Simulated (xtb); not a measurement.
# A workflow on CH3ClSZn (SMILES C[S][Zn][Cl]), part 2 of 2

xtb 6.7.1.

## 5. Summary of results

The summary covers parts 1 to 2.

| quantity | value |
| --- | --- |
| run 1, GFN2-xTB: total energy at the end | -12.05222 Eh |
| run 1, GFN2-xTB: dipole moment | 0.55 D |
| run 1, GFN2-xTB: HOMO energy | -10.61 eV |
| run 1, GFN2-xTB: LUMO energy | -8.49 eV |
| run 1, GFN2-xTB: HOMO–LUMO gap | 2.12 eV |
| run 1, GFN2-xTB: dispersion energy | -12.18 kJ/mol |
| run 1, GFN2-xTB: mean polarisability (D4 model) | 71.4 bohr³ |
| rotamer: total energy at the end | -12.05181 Eh |
| rotamer: dipole moment | 0.50 D |
| rotamer: HOMO energy | -10.62 eV |
| rotamer: LUMO energy | -8.52 eV |
| rotamer: HOMO–LUMO gap | 2.09 eV |
| rotamer: dispersion energy | -12.03 kJ/mol |
| rotamer: mean polarisability (D4 model) | 71.4 bohr³ |

Mulliken charges (run 1, GFN2-xTB) run from -0.26 on Cl4 to +0.31 on Zn3. The optimisation (rotamer) took 7 steps and changed the energy by -0.036 eV. Mulliken charges (run 3, GFN2-xTB) run from -0.26 on Cl4 to +0.31 on Zn3.

Run times: 3 timed runs behind this (inputs of 7 atoms) took 0.04 to 0.71 s of wall time each, on one thread of Intel Xeon 6975P-C (Granite Rapids). Launch command of the longest: `xtb --input input.inp --path product.xyz -- start.xyz > run.log`. The hosts were shared with other jobs, which can slow a run.
